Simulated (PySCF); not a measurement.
**C₅H₅F₃O: a tour of settings**

Aim: see how C₅H₅F₃O (`C=COC(=C)C(F)(F)F`) answers to the choice of functional, basis, grid and SCF options.

Programs: PySCF 2.14.0, with density-fitted response routines of our own. Each step states its level of theory. These are calculated values for one molecule in the gas phase, unless marked as measured. Atoms are numbered from 0 throughout.

## 1. Starting geometry

14 atoms, charge 0, multiplicity 1; geometry from: GFN2-xTB.

Bonds of the start (Å): C0–C1 1.32, C1–O2 1.37, O2–C3 1.35, C3–C4 1.33, C3–C5 1.52, C5–F6 1.34, C5–F7 1.34, C5–F8 1.34, C0–H9 1.07, C0–H10 1.07, C1–H11 1.08, C4–H12 1.07, C4–H13 1.07.

## 2. Indirect couplings: OPBE/6-31++G**

The job: settings as JSON, then the geometry in Å.

```
{"job": {"kind": "j", "xc": "OPBE", "basis": "6-31++G**", "scf": {"aux": "cc-pvdz-ri", "max_cycle": 87}}, "charge": 0, "multiplicity": 1}
C      2.645463     0.556676     0.620234
C      1.327691     0.531946     0.703358
O      0.593009    -0.334613    -0.061123
C     -0.728981    -0.117501    -0.248017
C     -1.432292     0.989760    -0.046573
C     -1.366869    -1.384004    -0.789520
F     -1.209238    -2.418981     0.047946
F     -0.835583    -1.752755    -1.962701
F     -2.683577    -1.249143    -0.989036
H      3.224773     1.196205     1.257618
H      3.168871    -0.069176    -0.079499
H      0.765019     1.143398     1.397419
H     -2.487436     1.007791    -0.240203
H     -0.981528     1.899925     0.303216
```

Level: OPBE/6-31++G** indirect spin-spin coupling, non-relativistic, gas phase.

The run is started by

```
$ OMP_NUM_THREADS=1 python probes_run.py task.json out
```

One launch serves the whole session: the jobs run in the order shown.

Standard output:

```text
final grid: 128920 points
cycle   1  E = -567.8248212496  dE =  1.391e+00  |g| = 9.605e-01  |ddm| = 5.831e+00
cycle   2  E = -567.4160309112  dE =  4.088e-01  |g| = 1.781e+00  |ddm| = 8.142e+00
cycle   3  E = -567.9943984641  dE = -5.784e-01  |g| = 1.850e-01  |ddm| = 5.733e+00
cycle   4  E = -568.0011058129  dE = -6.707e-03  |g| = 1.057e-01  |ddm| = 7.487e-01
cycle   5  E = -568.0035035780  dE = -2.398e-03  |g| = 4.743e-02  |ddm| = 2.453e-01
cycle   6  E = -568.0040292327  dE = -5.257e-04  |g| = 7.258e-03  |ddm| = 9.891e-02
cycle   7  E = -568.0040395324  dE = -1.030e-05  |g| = 2.661e-03  |ddm| = 3.063e-02
cycle   8  E = -568.0040409729  dE = -1.440e-06  |g| = 1.025e-03  |ddm| = 9.845e-03
cycle   9  E = -568.0040412264  dE = -2.536e-07  |g| = 2.953e-04  |ddm| = 2.743e-03
cycle  10  E = -568.0040412456  dE = -1.918e-08  |g| = 1.209e-04  |ddm| = 8.946e-04
cycle  11  E = -568.0040412487  dE = -3.132e-09  |g| = 3.669e-05  |ddm| = 3.405e-04
cycle  12  E = -568.0040412490  dE = -2.999e-10  |g| = 8.674e-06  |ddm| = 9.411e-05
converged SCF energy = -568.0040412490

Indirect spin-spin couplings (Hz)
  i      j    bonds     total        FC       PSO       DSO        SD
  0 C    6 F    5     -0.156    -0.073     0.095    -0.135    -0.043
  0 C    8 F    5      0.241     0.304     0.150    -0.241     0.027
  0 C    9 H    1    165.597   164.557     0.410     0.631         -
  0 C   10 H    1    162.395   161.345     0.379     0.672         -
  0 C   11 H    2      4.160     5.464    -0.781    -0.524         -
  0 C   12 H    5     -0.554    -0.450     0.206    -0.310         -
  0 C   13 H    5     -0.525    -0.536     0.117    -0.105         -
  1 C    6 F    4     -0.158     0.034    -0.073    -0.141     0.022
  1 C    8 F    4      1.426     1.180     0.234    -0.275     0.287
  1 C    9 H    2      5.810     7.349    -1.108    -0.431         -
  1 C   10 H    2     -8.854    -7.231    -1.189    -0.433         -
  1 C   11 H    1    180.219   179.341    -0.223     1.102         -
  1 C   12 H    4      0.281     0.413     0.175    -0.307         -
  2 O    6 F    3      1.620     0.793     0.985    -0.105    -0.053
  2 O    7 F    3      2.027     1.371     0.732    -0.106     0.030
  2 O    8 F    3     -3.094    -2.599    -0.251     0.166    -0.410
  2 O    9 H    3    -10.294   -10.620     0.068     0.259         -
  2 O   10 H    3     -3.098    -3.356     0.332    -0.074         -
  2 O   11 H    2     -0.725    -0.936     0.095     0.116         -
  2 O   12 H    3     -1.643    -2.351     0.449     0.259         -
  2 O   13 H    3     -1.295    -1.706     0.386     0.025         -
  3 C    6 F    2     25.645    24.924    -0.988     0.235     1.474
  3 C    7 F    2     25.162    24.713    -1.197     0.231     1.415
  3 C    8 F    2     35.930    37.519    -1.844     0.218     0.038
  3 C    9 H    4      0.894     1.010     0.188    -0.304         -
  3 C   10 H    4     -0.475    -0.398     0.169    -0.246         -
  3 C   11 H    3      2.402     2.522    -0.331     0.211         -
  3 C   12 H    2      2.368     3.813    -1.299    -0.146         -
  3 C   13 H    2     -5.920    -4.435    -1.270    -0.215         -
  4 C    6 F    3      4.197     4.616     1.400    -0.247    -1.572
  4 C    7 F    3      3.855     4.386     1.226    -0.235    -1.522
  4 C    8 F    3      1.435     1.864    -1.059     0.134     0.495
  4 C    9 H    5     -0.547    -0.452     0.092    -0.187         -
  4 C   10 H    5     -0.344    -0.232     0.137    -0.248         -
  4 C   11 H    4      0.215     0.145    -0.251     0.321         -
  4 C   12 H    1    172.441   171.423     0.174     0.844         -
  4 C   13 H    1    161.396   160.220     0.360     0.816         -
  5 C    6 F    1   -282.797  -259.387   -29.801     1.586     4.806
  5 C    7 F    1   -283.662  -260.167   -29.825     1.585     4.745
  5 C    8 F    1   -273.729  -250.568   -29.573     1.580     4.832
  5 C    9 H    5      0.490     0.536     0.141    -0.188         -
  5 C   10 H    5      0.183     0.183     0.050    -0.050         -
  5 C   11 H    4     -0.434    -0.454     0.126    -0.107         -
  5 C   12 H    3      3.085     2.973    -0.169     0.282         -
  5 C   13 H    3      8.936     8.995     0.209    -0.269         -
  6 F    7 F    2     89.704    74.357   -27.685    -0.032    43.064
  6 F    8 F    2     77.823    68.528   -30.336    -0.052    39.683
  6 F    9 H    6     -0.332    -0.063     0.412    -0.678    -0.003
  6 F   10 H    6     -0.183    -0.017     0.134    -0.251    -0.049
  6 F   11 H    5     -0.273     0.021     0.290    -0.489    -0.095
  6 F   12 H    4     -2.031    -1.320     0.917    -0.903    -0.725
  6 F   13 H    4      1.561     1.525     1.113    -1.328     0.251
  7 F    8 F    2     82.548    69.864   -27.711    -0.058    40.453
  7 F    9 H    6     -0.355    -0.076     0.462    -0.752     0.010
  7 F   12 H    4     -1.982    -1.343     0.901    -0.873    -0.667
  7 F   13 H    4      1.649     1.591     1.056    -1.277     0.280
  8 F    9 H    6      0.204     0.512     0.524    -0.858     0.026
  8 F   10 H    6     -0.297     0.048     0.439    -0.801     0.017
  8 F   11 H    5     -0.445    -0.148     0.466    -0.762    -0.002
  8 F   12 H    4      2.669     2.608    -1.672     1.765    -0.032
  8 F   13 H    4      0.923     1.262     0.922    -1.217    -0.044
  9 H   10 H    2     -8.042    -7.233     2.846    -3.656         -
  9 H   11 H    3      6.246     6.645     0.197    -0.597         -
  9 H   12 H    6      0.171     0.502     0.654    -0.986         -
  9 H   13 H    6      0.454     0.546     0.139    -0.230         -
 10 H   11 H    3     11.441    12.929     1.743    -3.231         -
 10 H   13 H    6      0.188     0.462     0.540    -0.814         -
 11 H   12 H    5     -0.782    -0.514     0.554    -0.823         -
 11 H   13 H    5     -0.267    -1.182    -1.937     2.852         -
 12 H   13 H    2     -9.585    -8.977     2.488    -3.096         -
```

It took 37 s on 1 thread of Arm Neoverse V2, shared host; peak memory 0.51 GiB.

A normal end doesn't make this result sound: the fitting basis cc-pvdz-ri is not made for Coulomb and exchange fitting here.

## 3. Shielding tensors: PBE0/pcSseg-1

Same as in step 2 but for these lines:

```diff
@@ -1,2 +1,2 @@
-{"job": {"kind": "j", "xc": "OPBE", "basis": "6-31++G**", "scf": {"aux": "cc-pvdz-ri", "max_cycle": 87}}, "charge": 0, "multiplicity": 1}
+{"job": {"kind": "nmr", "xc": "PBE0", "basis": "pcSseg-1", "pop": false, "scf": {"guess": "sap"}}, "charge": 0, "multiplicity": 1}
 C      2.645463     0.556676     0.620234
```

With the program's defaults for keys left out, this is: GIAO PBE0/pcSseg-1 NMR shielding, non-relativistic, gas phase.

Standard output:

```text
final grid: 128920 points
cycle   1  E = -558.7132888752  dE =  6.180e+00  |g| = 4.863e+00  |ddm| = 3.084e+01
cycle   2  E = -481.5719755061  dE =  7.714e+01  |g| = 1.618e+01  |ddm| = 3.355e+01
cycle   3  E = -560.4809180955  dE = -7.891e+01  |g| = 5.115e+00  |ddm| = 2.010e+01
cycle   4  E = -563.9250804828  dE = -3.444e+00  |g| = 3.129e+00  |ddm| = 4.187e+00
cycle   5  E = -565.6683763292  dE = -1.743e+00  |g| = 2.143e+00  |ddm| = 3.741e+00
cycle   6  E = -567.4357829323  dE = -1.767e+00  |g| = 7.890e-01  |ddm| = 2.395e+00
cycle   7  E = -567.5486153981  dE = -1.128e-01  |g| = 4.642e-01  |ddm| = 1.024e+00
cycle   8  E = -567.5963304167  dE = -4.772e-02  |g| = 1.452e-01  |ddm| = 4.115e-01
cycle   9  E = -567.6000703538  dE = -3.740e-03  |g| = 4.328e-02  |ddm| = 1.109e-01
cycle  10  E = -567.6003754659  dE = -3.051e-04  |g| = 1.800e-02  |ddm| = 4.225e-02
cycle  11  E = -567.6004503342  dE = -7.487e-05  |g| = 3.600e-03  |ddm| = 1.652e-02
cycle  12  E = -567.6004519131  dE = -1.579e-06  |g| = 2.319e-03  |ddm| = 3.410e-03
cycle  13  E = -567.6004530597  dE = -1.147e-06  |g| = 2.282e-04  |ddm| = 1.622e-03
cycle  14  E = -567.6004530706  dE = -1.094e-08  |g| = 7.719e-05  |ddm| = 2.333e-04
cycle  15  E = -567.6004530717  dE = -1.101e-09  |g| = 2.002e-05  |ddm| = 5.739e-05
cycle  16  E = -567.6004530718  dE = -7.094e-11  |g| = 6.754e-06  |ddm| = 1.649e-05
converged SCF energy = -567.6004530718

GIAO shielding tensors (ppm)
atom      isotropic    diamagn.    paramagn.     s11        s22        s33       span
  0 C       82.840     254.944    -172.105    -22.670    104.388    166.801    189.470
  1 C       34.628     255.345    -220.717    -72.585     72.256    104.212    176.797
  2 O      148.023     401.904    -253.881     79.824     92.446    271.799    191.975
  3 C       28.680     253.753    -225.073    -76.137     66.058     96.118    172.255
  4 C       92.452     256.820    -164.368     -2.364     99.333    180.386    182.750
  5 C       57.930     240.768    -182.839     49.141     59.837     64.811     15.669
  6 F      255.857     473.151    -217.295    172.577    251.321    343.671    171.094
  7 F      254.439     472.732    -218.293    171.704    250.053    341.561    169.857
  8 F      264.941     470.610    -205.670    187.552    253.927    353.344    165.791
  9 H       26.807      28.780      -1.974     24.541     25.884     29.994      5.453
 10 H       26.427      31.205      -4.777     23.698     24.815     30.769      7.071
 11 H       25.018      32.286      -7.268     22.528     23.555     28.971      6.443
 12 H       26.433      30.136      -3.703     23.998     25.018     30.283      6.285
 13 H       27.008      32.006      -4.997     24.514     25.149     31.362      6.848
```

It took 29 s on 1 thread of Arm Neoverse V2, shared host; peak memory 0.86 GiB.

Shifts follow as δ = σ(reference) − σ, with reference shieldings (ppm) from runs at the same level and on the same kind of geometry: 1H TMS 31.72, 13C TMS 186.9, 19F CFCl3 170.9, 17O H2O 336.1. The references are single molecules in the gas phase, so shifts against H2O, NH3, PH3, H3PO4 or CFCl3 are not on the usual liquid scales and can be off by tens of ppm. Atoms listed in one row are averaged.

| atoms | environment | σ (ppm) | δ (ppm) | δ scaled to CDCl3 |
| --- | --- | --- | --- | --- |
| C3 | alkene carbon bearing oxygen | 28.7 | 158.2 | 152.5 |
| C1 | alkene carbon bearing oxygen | 34.6 | 152.3 | 146.7 |
| C5 | CF3 carbon | 57.9 | 129.0 | 124.0 |
| C0 | β carbon of an enol-ether or enamine type C=C | 82.8 | 104.1 | 99.7 |
| C4 | β carbon of an enol-ether or enamine type C=C | 92.5 | 94.5 | 90.3 |
| H11 | hydrogen on an alkene carbon bearing oxygen | 25.02 | 6.70 | 6.42 |
| H10 | hydrogen on a β carbon of an enol-ether or enamine type C=C | 26.43 | 5.29 | 5.09 |
| H12 | hydrogen on a β carbon of an enol-ether or enamine type C=C | 26.43 | 5.28 | 5.09 |
| H9 | hydrogen on a β carbon of an enol-ether or enamine type C=C | 26.81 | 4.91 | 4.73 |
| H13 | hydrogen on a β carbon of an enol-ether or enamine type C=C | 27.01 | 4.71 | 4.54 |
| O2 | ether oxygen | 148.0 | 188.1 | – |
| F6, F7, F8 | fluorine of a CF3 group | 258.4 | -87.5 | – |

The scaled column applies a straight-line fit of computed shieldings to shifts measured in CDCl3, and one for carbons that bear F (root-mean-square error 0.16 ppm for H, 1.9 ppm for C).

(Part 1 of 2 ends here.)
